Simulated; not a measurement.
# ThN (PbO type): from the first guess to the electronic structure

Task: find the zero-pressure cell of ThN (PbO type) and describe its electrons. The start comes from a prototype table, not from a measured structure.

Program: an electronic-structure code. Level of theory: DFT LDA, scalar-relativistic, plane waves, PAW. These are calculated values, not measurements.

1 further run of the same task is left out (it didn't finish).

## (1) Starting point

It takes space group P4/nmm (No. 129, tetragonal). The conventional cell has a = 4.417 Å, b = 4.417 Å, c = 5.566 Å, α = 90.00°, β = 90.00°, γ = 90.00°. Around Th (site symmetry 4mm) lie 4 N at 2.57 Å. Around N (site symmetry -4m2) lie 4 Th at 2.57 Å.

Coordinates:

```
CELL_PARAMETERS angstrom
4.41715 0.00000 0.00000
0.00000 4.41715 0.00000
0.00000 0.00000 5.56598
ATOMIC_POSITIONS crystal
Th 0.50000 0.00000 0.23680
Th 0.00000 0.50000 0.76320
N 0.00000 0.00000 0.00000
N 0.50000 0.50000 0.00000
```

## (2) The first run (LDA, 4×4×4 mesh)

The input, input.yaml:

```yaml
crystal:
  lattice:
    - [4.417154518, 0.0, 0.0]
    - [0.0, 4.417154518, 0.0]
    - [0.0, 0.0, 5.5659823711]
  atoms:
    - { symbol: Th, position: [0.5, 0.0, 0.2368] }
    - { symbol: Th, position: [0.0, 0.5, 0.7632] }
    - { symbol: "N", position: [0.0, 0.0, 0.0] }
    - { symbol: "N", position: [0.5, 0.5, 0.0] }
basis:
  ecutwfc: 420
  ecutrho_ratio: 4
kpoints:
  mp_grid: { grid: [4, 4, 4] }
hamiltonian:
  xc: lda
scf:
  occupations: { method: gaussian, width: 0.05 }
output:
  forces: true
  stress: true
  eigenvalues: true
```

The run is started by

```sh
dft run input.yaml --threads 4 --pin off --max-ram 4096MiB --backend cpu --events-out ev --progress --plain --runs-dir out
```

Output, shortened:

```text
Warning: RAYON_NUM_THREADS=4 ignored (pool sized by the plan → 4); use --threads N
[...]
Pseudopotentials: kind: paw
Pseudopotential: Th, paw, valence charge 12, recommended cutoff 420 eV (normal), Th.paw
Pseudopotential: N, paw, valence charge 5, recommended cutoff 420 eV (normal), N.paw
Functional definition: SPW92
[...]
Crystal: 4 atoms, lattice volume = 108.599 Å³
Basis set: ecut = 420 eV, 2099 PW (Γ)
Bands: 21, of which v1, the nominal top of the filled ones, is band 17 counted from 1 (16 counted from 0)
Symmetry: 16 space group operations
Space group: P4/nmm (ITA 129), of the structure as read, at distance tolerance 4.8e-5 Å
k-points: 18 of 64
[...]
Entropy (-TS):   -0.011573 eV (-2.893 meV/atom)
Fermi energy:    9.313039 eV
[...]
--- Forces (eV/Å), atoms counted from 1 ---
  atom   1  Th     0.00000000     0.00000000    -5.71010111
  atom   2  Th     0.00000000     0.00000000     5.71010111
  atom   3  N      0.00000000     0.00000000     0.00000000
  atom   4  N      0.00000000     0.00000000     0.00000000
[...]
--- Stress (GPa, compression-positive) ---
      -22.360986       0.000000       0.000000
        0.000000     -22.360986       0.000000
        0.000000       0.000000     -20.021232
  P = ⅓ Tr σ = -21.5811 GPa (-215.811 kbar)
--- Band table (eV; the first three rows and the last of 18) ---
  k-point 0: bands = ["-30.4941", "-30.4494", "-8.8288", "-8.2964", "-8.2964", "-8.0020", "-7.9827", "-7.9827", "-2.9373", "-2.8564", "5.6700", "6.3331", "6.3331", "6.5415", "7.6858", "8.0656", "8.0656", "9.7546", "10.5749", "10.8773", "10.8773"]
[...]
```

It took 1.9 s on 4 threads of Arm Neoverse N1, shared host; peak memory 0.39 GiB.

Read off: volume 27.150 Å³/atom, pressure -21.58 GPa, a metal on this mesh.

## (3) Shape and atoms relaxed at this volume (LDA, 4×4×4 mesh)

Edit input.yaml of step 2 so:

```diff
@@ -23 +23,5 @@
   eigenvalues: true
+relax:
+  f_tol: 0.04
+  max_steps: 40
+  cell: { stress_tol: 0.4, fix: [volume] }
```

The run is started by

```sh
dft run input.yaml --threads 4 --pin off --max-ram 4096MiB --backend cpu --events-out ev --progress --plain --runs-dir out
```

Output:

```text
Warning: RAYON_NUM_THREADS=4 ignored (pool sized by the plan → 4); use --threads N
Engine: dft, aarch64-unknown-linux-gnu
[... 4 set-up lines as earlier in the session ...]
  exchange = slater_x
  correlation = pw_c
Crystal: 4 atoms, lattice volume = 108.599 Å³
Basis set: ecut = 420 eV, 2099 PW (Γ)
Bands: 21, of which v1, the nominal top of the filled ones, is band 17 counted from 1 (16 counted from 0)
[... 2 set-up lines as earlier in the session ...]
k-points: 18 of 64
Non-local potential: Th, projectors of the file, l = 0: 3, l = 1: 2, l = 2: 2, l = 3: 3
Non-local potential: N, projectors of the file, l = 0: 2, l = 1: 2, l = 2: 1
PAW form: soft (Blöchl's): semilocal exchange-correlation on the pseudo side does not see the compensation charge
PAW frozen core: Th, regenerated for the run's functional, and the local potential with it (the file was generated under x = pbe(κ = 0.804, μ = 0.2195149727645171), c = pbe(β = 0.06672455060314922))
PAW frozen core: N, regenerated for the run's functional, and the local potential with it (the file was generated under x = pbe(κ = 0.804, μ = 0.2195149727645171), c = pbe(β = 0.06672455060314922))
PAW one-centre angular grid: Th, 590 points (default); XC on 64 Gauss nodes
PAW one-centre angular grid: N, 110 points (default); XC on 64 Gauss nodes
Initial density: superposition of atomic densities (neutral atoms: chi_scale 0, normalization atom), corrected by the library's trained network
Initial wavefunctions: pseudopotential atomic-orbital guess
Functional: x = slater, c = lda
SCF iter   1: F=—  HF=-26495.033401 eV  |F-HF|=—  |Δ(HF+E_count)|=         —  Δρ=7.75e-3  dr2=5.73e-2  ethr=1.77e-3  ⟨swp⟩=6.0  Hψ=1798  notcnv=0
preconditioner: auto → Kerker (q_TF=auto, 2.248 Å⁻¹)  [metal: Δε(μ)=0.019 eV  Ē_g=10.547 eV  σ=0.050 eV  W_gap=0.21  n_scr=18 (ndim 8)  ℏωp=19.5 eV  f_vac=0.000  D(μ)=9.22/eV (n_scr^D=114)]
SCF iter   2: F=—  HF=-26495.026922 eV  |F-HF|=—  |Δ(HF+E_count)|=   6.48e-3  Δρ=3.85e-3  dr2=1.83e-2  ethr=1.69e-4  ⟨swp⟩=3.0  Hψ=808  notcnv=0
SCF iter   3: F=—  HF=-26495.025614 eV  |F-HF|=—  |Δ(HF+E_count)|=   1.31e-3  Δρ=2.07e-3  dr2=4.74e-3  ethr=5.39e-5  ⟨swp⟩=2.0  Hψ=490  notcnv=0
SCF iter   4: F=—  HF=-26495.025457 eV  |F-HF|=—  |Δ(HF+E_count)|=   1.58e-4  Δρ=7.97e-4  dr2=1.16e-3  ethr=1.39e-5  ⟨swp⟩=1.9  Hψ=438  notcnv=0
SCF iter   5: F=—  HF=-26495.025378 eV  |F-HF|=—  |Δ(HF+E_count)|=   7.83e-5  Δρ=1.66e-4  dr2=9.42e-5  ethr=3.41e-6  ⟨swp⟩=2.5  Hψ=572  notcnv=0
SCF iter   6: F=—  HF=-26495.025370 eV  |F-HF|=—  |Δ(HF+E_count)|=   8.67e-6  Δρ=2.33e-5  dr2=1.63e-6  ethr=2.77e-7  ⟨swp⟩=2.7  Hψ=601  notcnv=0
SCF iter   7: F=-26495.025369 eV  HF=-26495.025370 eV  |F-HF|=3.12e-8  |Δ(HF+E_count)|=   1.85e-7  Δρ=6.38e-6  dr2=5.89e-8  ethr=2.94e-10  ⟨swp⟩=7.9  Hψ=2332  notcnv=0
SCF 1 converged in 7 iterations: F = -26495.025369 eV  dr2 = 5.89e-8
relax step   1: F+E_penalty+E_count = -26495.02536948 eV  Δ(F+E_penalty+E_count) = +0.000e0 eV  max|allowed force component| = 5.710e0 eV/Å  Δτ_max = 0.0000 Å  P = -21.581 GPa  Ω = 108.599 Å³  fix = [volume]  reactions: volume -21.581 GPa  (7 SCF iters, dr2 threshold 1.00e-7 eV, accepted)
[... from here on, the SCF cycles and remarks between the steps are left out ...]
relax step   2: F+E_penalty+E_count = -26496.84578583 eV  Δ(F+E_penalty+E_count) = -1.820e0 eV  max|allowed force component| = 3.428e0 eV/Å  Δτ_max = 0.1950 Å  P = -16.144 GPa  Ω = 108.599 Å³  fix = [volume]  reactions: volume -16.144 GPa  (8 SCF iters, dr2 threshold 4.00e-7 eV, accepted)
relax step   3: F+E_penalty+E_count = -26497.70724799 eV  Δ(F+E_penalty+E_count) = -8.615e-1 eV  max|allowed force component| = 2.994e-2 eV/Å  Δτ_max = 0.1948 Å  P = -6.556 GPa  Ω = 108.599 Å³  energy of the carried Pulay correction = +1.003e-16 eV  fix = [volume]  reactions: volume -6.556 GPa  (7 SCF iters, dr2 threshold 4.00e-7 eV, accepted)
relax step   4: F+E_penalty+E_count = -26497.79533999 eV  Δ(F+E_penalty+E_count) = -8.809e-2 eV  max|allowed force component| = 4.170e-1 eV/Å  Δτ_max = 0.0078 Å  P = -4.468 GPa  Ω = 108.599 Å³  energy of the carried Pulay correction = +1.505e-16 eV  fix = [volume]  reactions: volume -4.468 GPa  (7 SCF iters, dr2 threshold 4.00e-7 eV, accepted)
relax step   5: F+E_penalty+E_count = -26497.86364146 eV  Δ(F+E_penalty+E_count) = -6.830e-2 eV  max|allowed force component| = 1.285e-1 eV/Å  Δτ_max = 0.0356 Å  P = -4.752 GPa  Ω = 108.599 Å³  energy of the carried Pulay correction = +5.017e-17 eV  fix = [volume]  reactions: volume -4.752 GPa  (6 SCF iters, dr2 threshold 4.00e-7 eV, accepted)
relax step   6: F+E_penalty+E_count = -26497.86462440 eV  Δ(F+E_penalty+E_count) = -9.829e-4 eV  max|allowed force component| = 1.398e-2 eV/Å  Δτ_max = 0.0065 Å  P = -4.443 GPa  Ω = 108.599 Å³  energy of the carried Pulay correction = -1.003e-16 eV  fix = [volume]  reactions: volume -4.443 GPa  (5 SCF iters, dr2 threshold 4.00e-7 eV, accepted)
relax step   7: F+E_penalty+E_count = -26497.88514085 eV  Δ(F+E_penalty+E_count) = -2.052e-2 eV  max|allowed force component| = 1.349e-2 eV/Å  Δτ_max = 0.0000 Å  P = -4.216 GPa  Ω = 108.599 Å³  fix = [volume]  reactions: volume -4.216 GPa  stress off target by 5.51e-1 GPa on what of the cell is left free  SCF on the basis re-selected at this cell (its energy is not comparable with the rows above)  (5 SCF iters)
relax step   8: F+E_penalty+E_count = -26497.88780821 eV  Δ(F+E_penalty+E_count) = -2.667e-3 eV  max|allowed force component| = 1.157e-2 eV/Å  Δτ_max = 0.0020 Å  P = -4.028 GPa  Ω = 108.599 Å³  energy of the carried Pulay correction = -3.350e-6 eV  fix = [volume]  reactions: volume -4.028 GPa  (5 SCF iters, dr2 threshold 4.00e-7 eV, accepted)
relax step   9: F+E_penalty+E_count = -26497.88794360 eV  Δ(F+E_penalty+E_count) = -1.354e-4 eV  max|allowed force component| = 1.121e-2 eV/Å  Δτ_max = 0.0000 Å  P = -4.026 GPa  Ω = 108.599 Å³  fix = [volume]  reactions: volume -4.026 GPa  stress off target by 1.19e-1 GPa on what of the cell is left free  SCF on the basis re-selected at this cell (its energy is not comparable with the rows above)  (4 SCF iters)
basis re-selected at this cell: Δ(F+E_penalty+E_count) = -1.354e-4 eV, ΔP = +0.002 GPa vs the last step (what re-selecting the basis moved, of the pressure what is left beyond the Pulay correction that the steps carried, after the strain that the cell walked since its last selection, with what the two solves' SCF thresholds leave and, on support functions, any second-order correction that the steps lacked; it is no measure of the basis error at this ecutwfc). This SCF's stress stands 1.19e-1 GPa from its target on what of the cell is left free (relax.cell.stress_tol is 4.00e-1 GPa) and its largest allowed force component is 1.12e-2 eV/Å (relax.f_tol is 4.00e-2 eV/Å): within both
SCF converged after 4 iterations
Free energy (F): -26497.887944 eV
Harris-Foulkes:  -26497.887944 eV  (|F-HF|=4.15e-10)
Internal energy: -26497.879825 eV  (E = F + TS)
E sigma→0 (E₀):  -26497.883884 eV
Entropy (-TS):   -0.008119 eV (-2.030 meV/atom)
Fermi energy:    9.667870 eV
--- Per-component energies (eV) ---
  E_band       = -144.443114
  E_kinetic    = 712.044325
  E_local      = -2234.049920  (includes V_loc(G=0)·N_el)
  E_nonlocal   = 418.345820
  E_hartree    = 802.574515
  E_xc         = -890.297937
  E_vxc        = -508.051975  (∫ρ·V_xc dr)
  E_paw        = -23616.334114  (= ΣΔE_a)
  E_vpaw       = -137.881218  (= ΣTr[D̂ρ^β])
  E_aug_tail   = 0.000180  (compensation charges beyond the density's cutoff)
  E_ewald      = -1690.804540
  E_core_change = 0.641846  (= ΣΔE_core)
  E_smearing   = -0.008119  (= −TS)
  E_closure    = 0.000000  (closes the sum)
  Σ components = -26497.887944   (vs F -26497.887944, Δ=0.00e0)
--- Forces (eV/Å), atoms counted from 1 ---
  atom   1  Th     0.00000000     0.00000000    -0.01121392
  atom   2  Th    -0.00000000     0.00000000     0.01121392
  atom   3  N     -0.00000000     0.00000000    -0.00000000
  atom   4  N      0.00000000     0.00000000     0.00000000
  max |Σ_I F_I| component: 1.73e-18 eV/Å
--- Stress (GPa, compression-positive) ---
       -4.086211       0.000000       0.000000
        0.000000      -4.086211      -0.000000
        0.000000      -0.000000      -3.906983
  P = ⅓ Tr σ = -4.0265 GPa (-40.265 kbar)
--- Band table (eV; the first three rows and the last of 18) ---
  k-point 0: bands = ["-30.1172", "-29.9584", "-9.3220", "-8.4663", "-8.4663", "-7.6704", "-7.6704", "-7.6547", "-4.6693", "-3.1353", "4.3309", "5.2107", "5.7359", "5.7359", "6.6247", "6.6247", "7.9278", "10.5321", "10.8130", "11.3886", "11.4066"]
  k-point 1: bands = ["-30.1167", "-29.9589", "-9.3092", "-8.4628", "-8.4628", "-7.6849", "-7.6748", "-7.6748", "-4.6689", "-3.1029", "4.3297", "5.1910", "5.7581", "5.7581", "6.6027", "6.6027", "8.1793", "10.5321", "10.6223", "10.9785", "11.6294"]
  k-point 2: bands = ["-30.1162", "-29.9594", "-9.2960", "-8.4593", "-8.4593", "-7.7153", "-7.6792", "-7.6792", "-4.6685", "-3.0706", "4.3280", "5.1723", "5.7818", "5.7818", "6.5790", "6.5790", "8.5910", "9.9228", "10.5321", "11.2587", "11.4263"]
  k-point 17: bands = ["-30.0056", "-30.0056", "-10.0287", "-10.0287", "-8.1270", "-8.1270", "-7.9159", "-7.9159", "-1.6562", "-1.6562", "4.9628", "4.9628", "6.1257", "6.1257", "7.0963", "7.0963", "9.9735", "9.9735", "10.3028", "10.3028", "11.0366"]
--- Relaxed structure (7 steps of the walk, 7 accepted, 2 SCFs on fresh bases) ---
  F+E_penalty+E_count = -26497.88794360 eV   max|allowed force component| = 1.121e-2 eV/Å   (the final SCF, on the basis selected at the relaxed cell)
  cell:  # Å, volume = 108.5993 Å³
    - [4.1781910279663785, 1.337319993196612e-33, 0.0]
    - [1.337319993196612e-33, 4.1781910279663785, 0.0]
    - [0.0, 0.0, 6.220859970507698]
  atoms:
    - { symbol: Th, position: [0.49999999999999994, -1.5328527524099855e-36, 0.17093306789288096] }
    - { symbol: Th, position: [-6.024962901833597e-36, 0.49999999999999994, 0.829066932107119] }
    - { symbol: N, position: [4.3643724200561266e-36, -1.703169724899952e-37, 1.6868376241429333e-34] }
    - { symbol: N, position: [0.49999999999999994, 0.49999999999999994, -9.082971822308104e-35] }
```

Run time: 17 s. Hardware: 4 threads of Arm Neoverse N1, shared host; peak memory 0.42 GiB.

Relaxation path:

```csv
step,energy from step 1 (meV/atom),largest force component (eV/Å),pressure (GPa),volume (Å³/atom)
1,0.0,5.710,-21.58,27.150
2,-455.1,3.428,-16.14,27.150
3,-670.5,0.030,-6.56,27.150
4,-692.5,0.417,-4.47,27.150
5,-709.6,0.129,-4.75,27.150
6,-709.8,0.014,-4.44,27.150
7,-714.9,0.013,-4.22,27.150
8,-715.6,0.012,-4.03,27.150
9,-715.6,0.011,-4.03,27.150
```

Step 1 is the start. Step 7 repeats a cell on a basis chosen anew, so the energy can jump there without a move. Step 9 repeats the geometry before it on a plane-wave basis chosen anew for the final cell, which leaves the energy as it was.

This gives: volume 27.150 Å³/atom, pressure -4.03 GPa, no gap.

[end of part 1 of 4]
